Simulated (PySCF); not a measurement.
# IrCl4+: ligand-field states, part 2 of 3

PySCF 2.14.0. Atoms count from 0.

### Step 5. Ligand-field states: state-averaged CASSCF (angle to the S4 axis at 60°)

Job settings and geometry (Å):

```
{"job": {"kind": "lf", "basis": {"metal": "x2c-TZVPall", "ligand": "x2c-SVPall"}, "nevpt": true, "reuse": true}, "charge": 1, "metal": "Ir", "open_shell": "d4"}
Ir     0.000000     0.000000     0.000000
Cl     1.322724     1.322724     1.080000
Cl    -1.322724    -1.322724     1.080000
Cl    -1.322724     1.322724    -1.080000
Cl     1.322724    -1.322724    -1.080000
```

With the program's defaults for keys left out, this is: state-averaged CASSCF of the metal d shell, SC-NEVPT2 on the averaged canonical orbitals, state-interaction spin-orbit coupling.

What it wrote:

```text
basis functions 153, electrons 144, active (4e, 5o)
start from the orbitals of the previous structure
stage 1: DIIS on the effective Fock matrix, level shift 0.30
cycle   1  E = -19665.6088530686  dE = -1.967e+04  max|g| = 7.054e+01
cycle   2  E = -19668.0712006873  dE = -2.462e+00  max|g| = 6.171e-01
cycle   3  E = -19668.3754620111  dE = -3.043e-01  max|g| = 3.501e-01
cycle   4  E = -19668.4647278266  dE = -8.927e-02  max|g| = 3.390e-01
cycle   5  E = -19668.8023955372  dE = -3.377e-01  max|g| = 2.550e-01
cycle   6  E = -19669.0384559323  dE = -2.361e-01  max|g| = 2.035e-01
cycle   7  E = -19669.0808634178  dE = -4.241e-02  max|g| = 1.120e-01
cycle   8  E = -19669.0986894583  dE = -1.783e-02  max|g| = 7.936e-02
cycle   9  E = -19669.1044046054  dE = -5.715e-03  max|g| = 9.013e-02
cycle  10  E = -19669.1073931485  dE = -2.989e-03  max|g| = 7.670e-02
...
cycle  27  E = -19669.1116023424  dE = -4.999e-09  max|g| = 4.515e-05
cycle  28  E = -19669.1116023450  dE = -2.550e-09  max|g| = 3.382e-05
cycle  29  E = -19669.1116023464  dE = -1.404e-09  max|g| = 2.475e-05
cycle  30  E = -19669.1116023471  dE = -7.240e-10  max|g| = 1.980e-05
cycle  31  E = -19669.1116023476  dE = -5.348e-10  max|g| = 1.638e-05
cycle  32  E = -19669.1116023479  dE = -2.292e-10  max|g| = 1.481e-05
cycle  33  E = -19669.1116023480  dE = -1.382e-10  max|g| = 1.374e-05
cycle  34  E = -19669.1116023481  dE = -1.310e-10  max|g| = 1.269e-05
cycle  35  E = -19669.1116023482  dE = -8.367e-11  max|g| = 1.178e-05
cycle  36  E = -19669.1116023483  dE = -8.367e-11  max|g| = 1.042e-05
cycle  37  E = -19669.1116023484  dE = -6.185e-11  max|g| = 9.177e-06
converged average energy = -19669.1116023484

 mult deg   label        CASSCF/cm-1   NEVPT2/cm-1
   1   1   1A1                 0.0           0.0
   3   2   3E               7502.7        6770.5
   3   2   3E               8484.1        7791.5
   5   1   5B2              8366.5        8728.2
   1   2   1E              11151.1        9578.6
   3   1   3A2             13461.7       12424.0
   1   2   1E              16880.2       12558.3
   3   1   3B2             15291.7       14102.8
   3   1   3A1             17756.3       14963.5
   1   1   1A2             17245.7       15270.2
   5   2   5E              16214.2       15594.7
   3   1   3B2             18542.1       15896.8
   3   1   3A2             18436.9       16395.0
   3   1   3A2             22781.6       18151.9
   3   1   3B2             23242.3       18154.8
   1   1   1B2             21126.0       18348.9
   1   1   1A1             21600.3       18712.7
   3   1   3B1             22739.7       18767.3
   1   1   1B2             24851.3       20035.7
   1   1   1B1             23292.4       20167.7
   1   1   1B1             24975.3       20693.1
   1   1   1A2             26519.3       21623.1
   3   1   3A2             27136.1       21670.3
   3   2   3E              25634.2       22305.6
   3   2   3E              24923.7       22367.7
   1   1   1B2             31237.4       23027.1
   3   2   3E              27561.1       23220.2
   1   1   1A1             28893.6       23874.7
   3   2   3E              29438.8       24303.8
   5   1   5B1             27690.7       25523.9
   1   2   1E              29779.2       25555.0
   1   1   1B2             33236.6       26259.2
   1   1   1B1             33490.0       26305.2
   3   2   3E              32799.2       26773.6
   5   1   5A1             29607.7       26784.0
   1   2   1E              32313.9       27608.1
   1   2   1E              35083.7       28230.2
   3   2   3E              35510.5       28412.7
   1   1   1A1             34759.0       28447.0
   3   2   3E              38194.0       29446.7
   1   2   1E              36939.1       29814.9
   3   1   3B1             34463.9       30004.3
   3   1   3A2             36988.6       30883.9
   1   2   1E              42213.2       31733.6
   3   1   3B1             38129.8       31940.7
   3   1   3B2             39089.4       32254.2
   1   1   1A1             38381.6       32496.9
   3   1   3A1             38758.0       32679.1
   1   2   1E              45229.3       33171.5
   3   1   3A1             41010.1       33373.1
   3   1   3B1             43945.5       34017.7
   1   1   1B1             39978.9       34217.9
   3   1   3A1             44958.9       34544.5
   1   1   1B2             43612.6       34771.9
   1   1   1A2             44742.6       34964.8
   3   1   3B1             47947.9       35671.0
   3   1   3B2             47734.5       35715.8
   1   1   1B1             45037.1       35831.1
   1   1   1A1             44923.4       37314.2
   3   1   3A2             49718.9       37587.6

spin-orbit levels / cm-1
      0.00  x1  1A1 0.61 3E 0.21 3E 0.06
   7492.04  x1  3E 0.53 5B2 0.36 3E 0.04
   8182.01  x1  3E 0.63 5B2 0.27
   8182.03  x1  3E 0.63 5B2 0.27
   8345.42  x1  3E 0.67 5B2 0.19 3E 0.07
   8473.37  x1  5B2 0.37 3E 0.26 1A1 0.24
   8989.20  x1  3E 0.82 3E 0.08 1B1 0.03
   9872.38  x1  3E 0.77 5E 0.06 1E 0.05
   9872.49  x1  3E 0.77 5E 0.06 1E 0.05
  10215.95  x1  3E 0.80 3A1 0.06 5E 0.05
  10238.65  x1  3E 0.76 1A1 0.04 5E 0.04
  10465.45  x1  3E 0.76 5E 0.07 5B2 0.04
  10621.01  x1  3E 0.77 3E 0.07 5E 0.06
  11600.59  x1  1E 0.69 3A2 0.09 3B2 0.07
  11600.71  x1  1E 0.69 3A2 0.09 3B2 0.07
  13409.37  x1  3A2 0.29 5B2 0.27 5E 0.15
  13409.51  x1  3A2 0.29 5B2 0.27 5E 0.15
  13668.69  x1  5B2 0.73 3E 0.23
  13879.00  x1  3A2 0.49 5E 0.20 5B2 0.12
  14169.40  x1  1E 0.29 3A2 0.28 5E 0.12
  14169.52  x1  1E 0.29 3A2 0.28 5E 0.12
  14238.66  x1  5B2 0.40 1E 0.23 3E 0.21
  14238.69  x1  5B2 0.40 1E 0.23 3E 0.21
  14789.59  x1  5B2 0.53 3E 0.38
  15109.38  x1  5B2 0.41 3E 0.36 3A2 0.07
  16193.84  x1  3B2 0.65 5E 0.24
  16299.73  x1  3B2 0.58 5E 0.25
  16299.77  x1  3B2 0.58 5E 0.25
  16991.52  x1  1A2 0.67 3E 0.14 3E 0.08
  19100.79  x1  3A1 0.81 3E 0.07 3E 0.03
```

It took 26 s on 1 thread of Arm Neoverse V1, shared host; peak memory 0.43 GiB.

Warnings kept with the result: an active orbital is not mainly the metal shell.

An active orbital is only 48 % metal, under the run's own bar for a metal shell, so levels, ζ, ground spin and magnetism of this run may not be those of the metal's shell and are not read here.

### Step 6. Ligand-field states: state-averaged CASSCF (angle to the S4 axis at 65°)

Job settings and geometry (Å):

```
{"job": {"kind": "lf", "basis": {"metal": "x2c-TZVPall", "ligand": "x2c-SVPall"}, "nevpt": true, "reuse": true}, "charge": 1, "metal": "Ir", "open_shell": "d4"}
Ir     0.000000     0.000000     0.000000
Cl     1.384250     1.384250     0.912855
Cl    -1.384250    -1.384250     0.912855
Cl    -1.384250     1.384250    -0.912855
Cl     1.384250    -1.384250    -0.912855
```

Level: state-averaged CASSCF of the metal d shell, SC-NEVPT2 on the averaged canonical orbitals, state-interaction spin-orbit coupling.

What it wrote:

```text
basis functions 153, electrons 144, active (4e, 5o)
start from the orbitals of the previous structure
stage 1: DIIS on the effective Fock matrix, level shift 0.30
cycle   1  E = -19667.9656550954  dE = -1.967e+04  max|g| = 3.997e+01
cycle   2  E = -19668.5529594310  dE = -5.873e-01  max|g| = 3.658e-01
cycle   3  E = -19669.0113225923  dE = -4.584e-01  max|g| = 2.926e-01
cycle   4  E = -19667.9473537653  dE =  1.064e+00  max|g| = 2.792e-01
cycle   5  E = -19668.2391105396  dE = -2.918e-01  max|g| = 4.446e-01
cycle   6  E = -19668.4303471569  dE = -1.912e-01  max|g| = 2.625e-01
cycle   7  E = -19668.6029930080  dE = -1.726e-01  max|g| = 3.270e-01
cycle   8  E = -19668.8708190466  dE = -2.678e-01  max|g| = 3.783e-01
cycle   9  E = -19669.0423571236  dE = -1.715e-01  max|g| = 2.090e-01
cycle  10  E = -19669.0818382796  dE = -3.948e-02  max|g| = 6.203e-02
cycle  11  E = -19669.0875611850  dE = -5.723e-03  max|g| = 8.121e-02
cycle  12  E = -19669.0905437954  dE = -2.983e-03  max|g| = 7.251e-02
cycle  13  E = -19669.0929948507  dE = -2.451e-03  max|g| = 5.428e-02
cycle  14  E = -19669.0947921569  dE = -1.797e-03  max|g| = 2.961e-02
cycle  15  E = -19669.0953843345  dE = -5.922e-04  max|g| = 1.563e-02
stage 2: quasi-Newton rotations from the point of smallest gradient
cycle  18  E = -19669.0955155326  dE = -1.312e-04  max|g| = 7.439e-03
cycle  19  E = -19669.0957004219  dE = -1.849e-04  max|g| = 2.521e-03
cycle  20  E = -19669.0957216686  dE = -2.125e-05  max|g| = 1.939e-03
cycle  21  E = -19669.0957263415  dE = -4.673e-06  max|g| = 5.395e-04
cycle  22  E = -19669.0957272775  dE = -9.360e-07  max|g| = 3.808e-04
cycle  23  E = -19669.0957273725  dE = -9.502e-08  max|g| = 9.519e-05
cycle  24  E = -19669.0957273843  dE = -1.182e-08  max|g| = 3.062e-05
cycle  25  E = -19669.0957273876  dE = -3.311e-09  max|g| = 3.441e-05
cycle  26  E = -19669.0957273883  dE = -6.730e-10  max|g| = 3.253e-06
converged average energy = -19669.0957273883

 mult deg   label        CASSCF/cm-1   NEVPT2/cm-1
   1   1   1A1                 0.0           0.0
   3   2   3E               5109.4        4918.9
   5   1   5B2              3853.7        5765.5
   3   2   3E               6934.2        6987.1
   1   2   1E               9209.3        8187.7
   1   2   1E              15267.7       11390.1
   3   1   3A1             13505.9       12136.4
   3   1   3B2             14599.2       13127.1
   3   1   3A2             14260.7       13696.7
   3   1   3B2             15279.4       13714.0
   3   1   3A2             16589.9       14939.9
   1   1   1A1             17120.6       15742.7
   1   1   1B2             17971.1       16326.9
   3   1   3B1             19894.4       16594.1
   1   1   1B1             20130.1       17296.1
   3   1   3A2             20560.5       17379.3
   1   1   1A2             20730.6       18385.8
   1   1   1B1             20658.2       18626.5
   3   1   3A2             23320.6       19126.6
   5   2   5E              19557.9       19405.4
   1   1   1A2             23534.4       20006.2
   1   1   1B2             26229.0       21446.7
   3   1   3B2             24435.3       21477.9
   1   1   1B2             27824.7       21861.1
   1   1   1A1             26655.6       21904.1
   3   2   3E              25746.3       22902.1
   1   1   1B1             30327.3       23783.1
   3   2   3E              27422.0       24522.3
   3   2   3E              27616.2       24745.1
   1   2   1E              29371.3       25765.2
   3   2   3E              28993.3       25828.9
   1   1   1A1             32240.8       26159.6
   1   1   1B2             33463.0       26370.4
   5   1   5B1             27754.8       26956.2
   3   2   3E              33419.3       27396.1
   3   2   3E              35007.3       28178.0
   1   2   1E              34697.5       28651.1
   1   2   1E              32512.9       28865.1
   5   1   5A1             31842.3       30043.6
   1   2   1E              41542.8       30803.7
   1   2   1E              37477.5       31328.0
   3   1   3A2             37297.4       32505.4
   3   2   3E              40739.7       33892.1
   3   1   3B1             38400.1       33953.1
   3   1   3B1             40014.5       34459.3
   3   1   3A1             39918.0       34848.6
   3   1   3B2             40811.7       35138.8
   1   1   1A1             42679.8       35766.2
   3   1   3A1             42532.8       36154.5
   1   1   1A2             44589.8       36414.5
   3   1   3A1             46635.0       37376.8
   3   1   3B2             48846.7       37550.2
   1   2   1E              47418.8       37576.8
   1   1   1B1             44093.8       37656.1
   1   1   1B2             45180.7       37888.3
   3   1   3B1             46218.2       38177.4
   1   1   1A1             44361.8       38648.9
   3   1   3A2             52195.5       40737.9
   3   1   3B1             51829.7       40852.3
   1   1   1A1             55223.3       40947.7

spin-orbit levels / cm-1
      0.00  x1  1A1 0.56 3E 0.17 3E 0.15
   5779.93  x1  5B2 0.49 3E 0.40 3E 0.06
   6397.64  x2  3E 0.55 5B2 0.36
   6433.12  x1  3E 0.68 5B2 0.25 3B1 0.03
   6909.70  x1  5B2 0.47 1A1 0.22 3E 0.22
   7246.34  x1  3E 0.89 1B1 0.04
   9187.76  x2  3E 0.64 5B2 0.07 1E 0.07
   9401.26  x1  3E 0.60 3E 0.16 1A1 0.07
   9464.41  x1  3E 0.72 3E 0.13 3A1 0.08
   9716.32  x1  3E 0.58 5B2 0.27 3E 0.06
  10365.90  x2  1E 0.65 3B2 0.11 3A2 0.08
  10366.08  x1  3E 0.85 1B1 0.05
  11640.31  x1  5B2 0.45 3E 0.28 3E 0.20
  11795.73  x2  5B2 0.52 3E 0.25 3E 0.15
  12770.50  x1  5B2 0.45 3E 0.38 3E 0.11
  12967.27  x2  1E 0.60 3A1 0.12 3B1 0.06
  12969.85  x1  5B2 0.41 3E 0.29 1A1 0.10
  16524.34  x1  3A1 0.84 3E 0.05 3E 0.04
  16699.93  x2  3A1 0.65 3B2 0.08 1E 0.06
  17051.31  x2  3A2 0.48 5E 0.19 3A2 0.09
  17136.42  x1  3A2 0.48 5E 0.15 3A2 0.12
  17181.19  x1  3B2 0.68 3B2 0.16 3E 0.05
  17474.49  x2  3B2 0.73 1E 0.04 3A2 0.03
  17570.58  x1  3B2 0.73 3B2 0.21
  17865.59  x2  3B2 0.47 3A2 0.30 1E 0.08
  17891.69  x1  3A2 0.83 3A2 0.09
  18412.37  x2  3A2 0.42 1E 0.20 3B2 0.16
  19046.02  x1  1A1 0.61 3E 0.15 3E 0.06
  20222.33  x1  1B2 0.75 3B1 0.20
  20292.12  x1  1A2 0.64 3E 0.22 3E 0.05
```

It took 21 s on 1 thread of Arm Neoverse V1, shared host; peak memory 0.43 GiB.

Warnings kept with the result: an active orbital is not mainly the metal shell.

An active orbital is only 48 % metal, under the run's own bar for a metal shell, so levels, ζ, ground spin and magnetism of this run may not be those of the metal's shell and are not read here.

### Step 7. Ligand-field states: state-averaged CASSCF (angle to the S4 axis at 72°)

Job settings and geometry (Å):

```
{"job": {"kind": "lf", "basis": {"metal": "x2c-TZVPall", "ligand": "x2c-SVPall"}, "nevpt": true, "reuse": true}, "charge": 1, "metal": "Ir", "open_shell": "d4"}
Ir     0.000000     0.000000     0.000000
Cl     1.452597     1.452597     0.667477
Cl    -1.452597    -1.452597     0.667477
Cl    -1.452597     1.452597    -0.667477
Cl     1.452597    -1.452597    -0.667477
```

With the program's defaults for keys left out, this is: state-averaged CASSCF of the metal d shell, SC-NEVPT2 on the averaged canonical orbitals, state-interaction spin-orbit coupling.

What it wrote:

```text
basis functions 153, electrons 144, active (4e, 5o)
start from the orbitals of the previous structure
stage 1: DIIS on the effective Fock matrix, level shift 0.30
cycle   1  E = -19666.8444734697  dE = -1.967e+04  max|g| = 6.938e+01
cycle   2  E = -19668.3796766850  dE = -1.535e+00  max|g| = 5.269e-01
cycle   3  E = -19668.9403098055  dE = -5.606e-01  max|g| = 3.385e-01
cycle   4  E = -19667.9206998003  dE =  1.020e+00  max|g| = 2.970e-01
cycle   5  E = -19668.0788835349  dE = -1.582e-01  max|g| = 4.214e-01
cycle   6  E = -19667.9698027246  dE =  1.091e-01  max|g| = 3.969e-01
cycle   7  E = -19668.2972921294  dE = -3.275e-01  max|g| = 4.249e-01
cycle   8  E = -19668.5087679271  dE = -2.115e-01  max|g| = 4.606e-01
cycle   9  E = -19668.7557594856  dE = -2.470e-01  max|g| = 3.532e-01
cycle  10  E = -19668.9584488006  dE = -2.027e-01  max|g| = 2.387e-01
cycle  11  E = -19669.0349390574  dE = -7.649e-02  max|g| = 8.824e-02
cycle  12  E = -19669.0501051525  dE = -1.517e-02  max|g| = 3.205e-02
cycle  13  E = -19669.0549885731  dE = -4.883e-03  max|g| = 2.483e-02
cycle  14  E = -19669.0575871966  dE = -2.599e-03  max|g| = 1.942e-02
cycle  15  E = -19669.0588326306  dE = -1.245e-03  max|g| = 1.471e-02
stage 2: quasi-Newton rotations from the point of smallest gradient
cycle  17  E = -19669.0594267135  dE = -5.941e-04  max|g| = 1.942e-02
cycle  18  E = -19669.0602443536  dE = -8.176e-04  max|g| = 5.787e-03
cycle  19  E = -19669.0603459808  dE = -1.016e-04  max|g| = 2.116e-03
cycle  20  E = -19669.0603706448  dE = -2.466e-05  max|g| = 6.349e-04
cycle  21  E = -19669.0603725143  dE = -1.869e-06  max|g| = 2.710e-04
cycle  22  E = -19669.0603727974  dE = -2.831e-07  max|g| = 5.427e-05
cycle  23  E = -19669.0603728163  dE = -1.899e-08  max|g| = 3.792e-05
cycle  24  E = -19669.0603728223  dE = -5.923e-09  max|g| = 1.358e-05
cycle  25  E = -19669.0603728231  dE = -7.967e-10  max|g| = 3.745e-06
converged average energy = -19669.0603728231

 mult deg   label        CASSCF/cm-1   NEVPT2/cm-1
   1   1   1A1                 0.0           0.0
   3   2   3E               1835.3        2683.2
   5   1   5B2             -2036.0        3346.4
   1   2   1E               6367.3        6456.5
   3   2   3E               5087.3        7249.8
   3   1   3A1              7951.3        9773.4
   3   1   3A2              8853.2       10518.5
   3   1   3B2             10416.5       10660.6
   1   2   1E              13524.6       11290.1
   3   1   3B2              9184.4       11352.6
   3   1   3A2             14025.8       12644.5
   1   1   1B1             13485.2       13054.8
   1   1   1A1             11350.9       13088.1
   1   1   1B2             12900.9       13743.2
   3   1   3B1             16058.9       14754.5
   1   1   1B2             22066.9       16061.2
   1   1   1A2             17674.2       16249.9
   1   1   1B1             17309.3       18538.3
   1   1   1A1             22311.6       18655.8
   3   2   3E              18961.3       18807.1
   3   1   3A2             18202.7       18833.4
   3   2   3E              22010.6       21585.3
   1   2   1E              22553.2       21844.7
   1   1   1B1             26357.5       22261.4
   3   1   3A2             25733.0       23888.1
   1   1   1B2             26694.3       25157.7
   1   1   1A1             27520.7       25899.4
   1   2   1E              30089.7       26078.0
   5   2   5E              24740.1       26319.5
   1   1   1A2             28433.6       26422.3
   3   2   3E              31434.7       30210.7
   3   1   3B2             32003.7       30932.4
   5   1   5B1             28574.9       31121.3
   1   1   1A1             37649.4       32112.6
   3   2   3E              33466.7       32867.5
   3   2   3E              36900.5       33869.0
   1   2   1E              36516.5       34084.4
   3   2   3E              38993.4       34323.8
   1   1   1B2             39339.4       34968.9
   3   1   3A2             38480.1       36666.5
   1   2   1E              43986.8       36776.5
   5   1   5A1             36001.6       37346.0
   1   2   1E              41434.7       37394.2
   3   1   3B1             40410.3       38207.7
   3   1   3B1             41343.2       38207.7
   3   1   3A1             42405.2       39683.9
   1   1   1A2             45140.5       40503.0
   3   1   3B2             44035.2       41397.1
   1   1   1B1             46401.9       41643.0
   3   1   3B2             51615.4       42598.4
   3   1   3A1             45887.3       43122.1
   1   1   1A1             49306.6       43127.6
   3   2   3E              47118.4       43696.6
   3   1   3A1             49740.0       43914.5
   1   1   1B2             48353.0       44515.7
   1   1   1B2             57152.1       45494.7
   3   1   3B1             52189.9       46074.1
   1   1   1A1             56896.2       46859.2
   1   2   1E              53148.7       47197.7
   3   1   3A2             57081.5       48038.4

spin-orbit levels / cm-1
      0.00  x1  1A1 0.48 3E 0.21 3E 0.14
   4170.56  x1  5B2 0.54 3E 0.37 3E 0.04
   4361.78  x1  3E 0.68 5B2 0.24 3B1 0.04
   4509.96  x1  3E 0.54 5B2 0.36
   4509.99  x1  3E 0.54 5B2 0.36
   5291.91  x1  3E 0.89 1B1 0.05 3B2 0.04
   5608.00  x1  5B2 0.45 1A1 0.30 3E 0.15
   8179.33  x1  5B2 0.32 1E 0.24 3E 0.16
   8179.35  x1  5B2 0.32 1E 0.24 3E 0.16
   8339.22  x1  5B2 0.65 3E 0.21 3E 0.10
   8532.93  x1  3E 0.38 3E 0.33 5B2 0.16
   8806.99  x1  3E 0.37 3E 0.33 5B2 0.14
   8837.40  x1  1E 0.42 3E 0.12 5B2 0.11
   8837.41  x1  1E 0.42 3E 0.12 5B2 0.11
  11087.12  x1  3E 0.85 1B1 0.06 3B2 0.03
  11152.59  x1  3E 0.60 5B2 0.18 3E 0.08
  11152.62  x1  3E 0.60 5B2 0.18 3E 0.08
  11580.87  x1  3E 0.78 5B2 0.07 3B1 0.05
  11752.31  x1  3E 0.50 5B2 0.25 3E 0.19
  12176.07  x1  3E 0.30 5B2 0.23 1A1 0.17
  12596.37  x2  1E 0.38 3A1 0.26 3E 0.06
  14353.69  x1  3A1 0.80 3E 0.08 3E 0.05
  14832.22  x1  3A2 0.94
  14900.38  x1  3A1 0.42 3A2 0.17 3B2 0.16
  14900.39  x1  3A1 0.42 3A2 0.17 3B2 0.16
  15015.81  x1  3A2 0.48 3B2 0.27 3A1 0.11
  15015.83  x1  3A2 0.48 3B2 0.27 3A1 0.11
  15162.93  x1  3B2 0.70 1B1 0.09 3E 0.08
  15222.66  x1  3B2 0.98
  15671.08  x2  3B2 0.44 1E 0.14 3A2 0.14
```

Run time: 20 s. Hardware: 1 thread of Arm Neoverse V1, shared host; peak memory 0.43 GiB.

Warnings kept with the result: an active orbital is not mainly the metal shell.

An active orbital is only 48 % metal, under the run's own bar for a metal shell, so levels, ζ, ground spin and magnetism of this run may not be those of the metal's shell and are not read here.

[end of part 2 of 3]
